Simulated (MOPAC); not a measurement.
**A workflow on CH3BN2S (SMILES NB1N=CS1)**

We compute a geometry optimisation (singlet CH3BN2S, PM6), then a structure relaxation (singlet CH3BN2S, PM6), then a calculation of the kind “saddle” (singlet CH3BN2S, PM6), then a saddle-point search (singlet CH3BN2S, PM6), then vibrational wavenumbers (singlet CH3BN2S, PM6), then the intrinsic reaction coordinate (singlet CH3BN2S, PM6) of CH3BN2S. 

The calculation is run with MOPAC 23.2.5.

4 further runs of the same task are left out: 1 that didn't finish, 3 set aside as unsound or not needed.

## Step 1: Starting point

CH3BN2S: 8 atoms, total charge 0, spin state singlet. As SMILES, `NB1N=CS1`. The coordinates come from a GFN2-xTB relaxation. The run starts from this shape.

Bond lengths: N1–B2 1.363 Å, B2–N3 1.483 Å, N3–C4 1.272 Å, B2–S5 1.901 Å, C4–S5 1.769 Å, N1–H6 1.007 Å, N1–H7 1.007 Å, C4–H8 1.079 Å. Some angles: N1–B2–N3 134.2°, N1–B2–S5 132.4°, N3–B2–S5 93.4°, B2–N3–C4 92.6°, N3–C4–S5 108.1°, B2–S5–C4 65.8°, B2–N1–H6 122.4°, B2–N1–H7 123.9°, N3–C4–H8 127.4°, S5–C4–H8 124.5°.

## Step 2: A structure relaxation at PM6 (run 1)

Input file calc.mop:

```
PM6 GNORM=0.2 CYCLES=200 THREADS=1 AUX(PRECISION=6)
CH3BN2S, PM6

N     -0.578840 +1     1.521830 +1    -0.131030 +1
B     -0.077370 +1     0.256550 +1    -0.049540 +1
N     -0.290090 +1    -0.881670 +1     0.877630 +1
C      0.531120 +1    -1.622900 +1     0.249140 +1
S      1.178350 +1    -0.696430 +1    -1.112370 +1
H     -1.250230 +1     1.879060 +1     0.529160 +1
H     -0.317630 +1     2.184150 +1    -0.842980 +1
H      0.804700 +1    -2.640570 +1     0.479990 +1
```

Command:

```bash
$ mopac calc.mop
```

calc.out:

```text
MOPAC v23.2.5
PM6 CALCULATION RESULTS
[...]
 *  GNORM      - EXIT WHEN GRADIENT NORM DROPS BELOW 0.200
[...]
           Empirical Formula: C H3 N2 B S  =     8 atoms
      MOLECULAR POINT GROUP   :   Cs
[...]
 CYCLE:     1 TIME:   0.008 TIME LEFT:  2.00D  GRAD.:    74.398 HEAT:  1.247251
[...]
 CYCLE:    27 TIME:   0.000 TIME LEFT:  2.00D  GRAD.:     0.159 HEAT: -1.314371
[...]
     SCF FIELD WAS ACHIEVED
[...]
          FINAL HEAT OF FORMATION =         -1.31437 KCAL/MOL =      -5.49934 KJ/MOL
          COSMO AREA              =        113.99 SQUARE ANGSTROMS
          COSMO VOLUME            =        100.70 CUBIC ANGSTROMS
          GRADIENT NORM           =          0.15943          =       0.05637 PER ATOM
          IONIZATION POTENTIAL    =          9.149631 EV
          HOMO LUMO ENERGIES (EV) =         -9.150 -0.415
          NO. OF FILLED LEVELS    =         13
          MOLECULAR WEIGHT        =         85.9181         POINT GROUP:  Cs
[...]
                             CARTESIAN COORDINATES
   1    N       -0.579204248     1.551558403    -0.145750762
   2    B       -0.078743869     0.271485677    -0.054776218
   3    N       -0.287818548    -0.901298341     0.885586026
   4    C        0.533329509    -1.682898627     0.280849279
   5    S        1.167552005    -0.669724412    -1.115050906
   6    H       -1.250768270     1.902774594     0.509952283
   7    H       -0.304918687     2.190685043    -0.863006578
   8    H        0.843188961    -2.700882103     0.467247721
           Empirical Formula: C H3 N2 B S  =     8 atoms
      MOLECULAR POINT GROUP   :   Cs
[...]
              NET ATOMIC CHARGES AND DIPOLE CONTRIBUTIONS
  ATOM NO.   TYPE          CHARGE      No. of ELECS.   s-Pop       p-Pop       d-Pop
    1          N          -0.432532        5.4325     1.43220     4.00033
    2          B           0.349304        2.6507     0.97171     1.67899
    3          N          -0.354828        5.3548     1.73921     3.61562
    4          C           0.144429        3.8556     1.15805     2.69752
    5          S          -0.403545        6.4035     1.94803     4.34713     0.10839
    6          H           0.258264        0.7417     0.74174
    7          H           0.257580        0.7424     0.74242
    8          H           0.181328        0.8187     0.81867
 DIPOLE           X         Y         Z       TOTAL
 POINT-CHG.    -1.526     1.617     1.030     2.450
 HYBRID         0.662     0.630    -1.213     1.518
 SUM           -0.864     2.247    -0.183     2.414
[...]
 * JOB ENDED NORMALLY *
[...]
```

Wall time 0.16 s (1 thread of Arm Neoverse N1, shared host).

Steps, from the record of the run:

```
step  energy from the first frame kept (eV)  largest force (eV/Å)
   0                                 0.0000                2.2077
   2                                -0.0851                0.6551
   4                                -0.1041                0.5431
   6                                -0.1083                0.3371
   8                                -0.1104                0.0457
  10                                -0.1106                0.0526
  12                                -0.1108                0.0206
  14                                -0.1109                0.0153
  16                                -0.1110                0.0089
  18                                -0.1110                0.0070
  20                                -0.1110                0.0056
  22                                -0.1111                0.0053
  24                                -0.1111                0.0078
  26                                -0.1111                0.0037
```

After the run. Bond lengths: N1–B2 1.377 Å, B2–N3 1.518 Å, N3–C4 1.285 Å, B2–S5 1.888 Å, C4–S5 1.838 Å, N1–H6 1.002 Å, N1–H7 0.999 Å, C4–H8 1.080 Å. Some angles: N1–B2–N3 135.2°, N1–B2–S5 131.8°, N3–B2–S5 93.1°, B2–N3–C4 95.2°, N3–C4–S5 104.0°, B2–S5–C4 67.7°, B2–N1–H6 121.7°, B2–N1–H7 122.8°, N3–C4–H8 132.5°, S5–C4–H8 123.5°.

## Step 3: Base: a structure relaxation at PM6 (run 2)

Input file input.mop:

```
pm6 cycles=200 gnorm=0.2 aux(precision=6) t=10m threads=1
CH3BN2S

N     -0.578840 1     1.521830 1    -0.131030 1
B     -0.077370 1     0.256550 1    -0.049540 1
N     -0.290090 1    -0.881670 1     0.877630 1
C      0.531120 1    -1.622900 1     0.249140 1
S      1.178350 1    -0.696430 1    -1.112370 1
H     -1.250230 1     1.879060 1     0.529160 1
H      0.624939 1    -0.021840 1    -0.788148 1
H      0.804700 1    -2.640570 1     0.479990 1
```

Command:

```bash
$ mopac input.mop
```

input.out:

```text
MOPAC v23.2.5
PM6 CALCULATION RESULTS
[...]
 *  GNORM      - EXIT WHEN GRADIENT NORM DROPS BELOW 0.200
[...]
           Empirical Formula: C H3 N2 B S  =     8 atoms
      MOLECULAR POINT GROUP   :   Cs
[...]
 CYCLE:     1 TIME:   0.008 TIME LEFT: 10.00M  GRAD.:   959.187 HEAT:  253.4591
[...]
 CYCLE:    49 TIME:   0.008 TIME LEFT: 10.00M  GRAD.:     0.032 HEAT:  17.79230
[...]
     SCF FIELD WAS ACHIEVED
[...]
          FINAL HEAT OF FORMATION =         17.79230 KCAL/MOL =      74.44298 KJ/MOL
          COSMO AREA              =        119.30 SQUARE ANGSTROMS
          COSMO VOLUME            =        105.76 CUBIC ANGSTROMS
          GRADIENT NORM           =          0.03226          =       0.01141 PER ATOM
          IONIZATION POTENTIAL    =          9.616177 EV
          HOMO LUMO ENERGIES (EV) =         -9.616 -0.350
          NO. OF FILLED LEVELS    =         13
          MOLECULAR WEIGHT        =         85.9181         POINT GROUP:  Cs
[...]
                             CARTESIAN COORDINATES
   1    N       -0.853059562     1.625968203     0.164073021
   2    B       -0.569856308     0.484268975     0.474241491
   3    N       -0.229151937    -0.860488726     0.830387430
   4    C        0.586376051    -1.560705757     0.160005620
   5    S        1.485045673    -1.104179781    -1.319461630
   6    H       -1.208096394     2.522730254     0.096651281
   7    H        1.044298277     0.163724641    -1.497848773
   8    H        0.830668200    -2.597768108     0.458534760
           Empirical Formula: C H3 N2 B S  =     8 atoms
      MOLECULAR POINT GROUP   :   Cs
[...]
              NET ATOMIC CHARGES AND DIPOLE CONTRIBUTIONS
  ATOM NO.   TYPE          CHARGE      No. of ELECS.   s-Pop       p-Pop       d-Pop
    1          N          -0.498282        5.4983     1.47436     4.02392
    2          B           0.240569        2.7594     0.89073     1.86870
    3          N          -0.267555        5.2676     1.65010     3.61745
    4          C           0.088034        3.9120     1.14873     2.76324
    5          S          -0.269023        6.2690     1.92466     4.21356     0.13080
    6          H           0.307135        0.6929     0.69286
    7          H           0.205002        0.7950     0.79500
    8          H           0.194118        0.8059     0.80588
 DIPOLE           X         Y         Z       TOTAL
 POINT-CHG.     0.027     0.001    -0.044     0.052
 HYBRID         0.138     0.775    -0.653     1.022
 SUM            0.166     0.776    -0.697     1.056
[...]
 * JOB ENDED NORMALLY *
[...]
```

It took 0.24 s on 1 thread of Arm Neoverse N1, shared host.

Step by step:

```
step  energy from the first frame kept (eV)  largest force (eV/Å)
   0                                 0.0000               31.0566
   2                                -7.7963                6.7387
   4                                -8.7915                4.0397
   6                                -9.2110                5.5590
   8                                -9.7491                2.2902
  10                               -10.1067                1.2808
  12                               -10.1702                0.4380
  14                               -10.1868                0.2481
  16                               -10.2050                0.1919
  18                               -10.2119                0.0643
  20                               -10.2137                0.0736
  22                               -10.2152                0.0572
  24                               -10.2159                0.0534
  26                               -10.2165                0.0528
  28                               -10.2174                0.0532
  30                               -10.2181                0.0420
  32                               -10.2185                0.0277
  34                               -10.2187                0.0273
  36                               -10.2191                0.0495
  38                               -10.2194                0.0164
  40                               -10.2194                0.0121
  42                               -10.2194                0.0047
  44                               -10.2194                0.0257
  46                               -10.2195                0.0068
  48                               -10.2195                0.0009
```

After the run. Bond lengths: N1–B2 1.217 Å, B2–N3 1.432 Å, N3–C4 1.267 Å, C4–S5 1.790 Å, N1–H6 0.967 Å, S5–H7 1.354 Å, C4–H8 1.106 Å. Angles: N1–B2–N3 179.5°, B2–N3–C4 122.7°, N3–C4–S5 128.3°, B2–N1–H6 166.8°, N3–C4–H8 121.2°, S5–C4–H8 110.6°, C4–S5–H7 100.6°.

## Step 4: A calculation of the kind “saddle” at PM6 (run 3)

Input file job.mop:

```
XYZ SADDLE BAR=0.03 PM6 THREADS=1 AUX(PRECISION=6)
job CH3BN2S
NB1N=CS1
N     -0.579204     1.551558    -0.145751
B     -0.078744     0.271486    -0.054776
N     -0.287819    -0.901298     0.885586
C      0.533330    -1.682899     0.280849
S      1.167552    -0.669724    -1.115051
H     -1.250768     1.902775     0.509952
H     -0.304919     2.190685    -0.863007
H      0.843189    -2.700882     0.467248

N     -0.853060     1.625968     0.164073
B     -0.569856     0.484269     0.474241
N     -0.229152    -0.860489     0.830387
C      0.586376    -1.560706     0.160006
S      1.485046    -1.104180    -1.319462
H     -1.208096     2.522730     0.096651
H      1.044298     0.163725    -1.497849
H      0.830668    -2.597768     0.458535
```

Command:

```bash
$ mopac job.mop
```

job.out:

```text
MOPAC v23.2.5
PM6 CALCULATION RESULTS
[...]
           Empirical Formula: C H3 N2 B S  =     8 atoms
      MOLECULAR POINT GROUP   :   Cs
[...]
 GRADIENT NORM       0.034748
[...]
 GRADIENT NORM       4.349226
[...]
 GRADIENT NORM      14.195088
[...]
     SCF FIELD WAS ACHIEVED
[...]
          FINAL HEAT OF FORMATION =         38.42062 KCAL/MOL =     160.75189 KJ/MOL
          COSMO AREA              =        114.10 SQUARE ANGSTROMS
          COSMO VOLUME            =        102.07 CUBIC ANGSTROMS
          GRADIENT NORM           =          7.84406          =       2.77329 PER ATOM
          IONIZATION POTENTIAL    =          9.283894 EV
          HOMO LUMO ENERGIES (EV) =         -9.284 -0.555
          NO. OF FILLED LEVELS    =         13
          MOLECULAR WEIGHT        =         85.9181         POINT GROUP:  Cs
[...]
                             CARTESIAN COORDINATES
   1    N       -0.368482669     1.379006705    -0.243785540
   2    B       -0.483464444     0.356321445     0.546979441
   3    N       -0.258674369    -0.954404987     1.033588015
   4    C        0.582895029    -1.556871337     0.243224637
   5    S        1.255447492    -0.769776161    -1.180152995
   6    H       -0.686159504     2.312438040    -0.333897228
   7    H        0.495224001     0.717954179    -1.090143706
   8    H        0.898048535    -2.596253019     0.442012162
           Empirical Formula: C H3 N2 B S  =     8 atoms
      MOLECULAR POINT GROUP   :   Cs
[...]
              NET ATOMIC CHARGES AND DIPOLE CONTRIBUTIONS
  ATOM NO.   TYPE          CHARGE      No. of ELECS.   s-Pop       p-Pop       d-Pop
    1          N          -0.611386        5.6114     1.54807     4.06332
    2          B           0.524907        2.4751     0.96898     1.50611
    3          N          -0.403605        5.4036     1.70146     3.70214
    4          C           0.199360        3.8006     1.14782     2.65282
    5          S          -0.604964        6.6050     1.95325     4.54415     0.10756
    6          H           0.295437        0.7046     0.70456
    7          H           0.409063        0.5909     0.59094
    8          H           0.191187        0.8088     0.80881
 DIPOLE           X         Y         Z       TOTAL
 POINT-CHG.    -1.901     1.753     1.544     3.012
 HYBRID         0.310     0.718    -0.828     1.139
 SUM           -1.591     2.471     0.716     3.025
[...]
 * JOB ENDED NORMALLY *
[...]
```

Run time: 2.1 s. Hardware: 1 thread of Arm Neoverse N1, shared host.

[end of part 1 of 2]
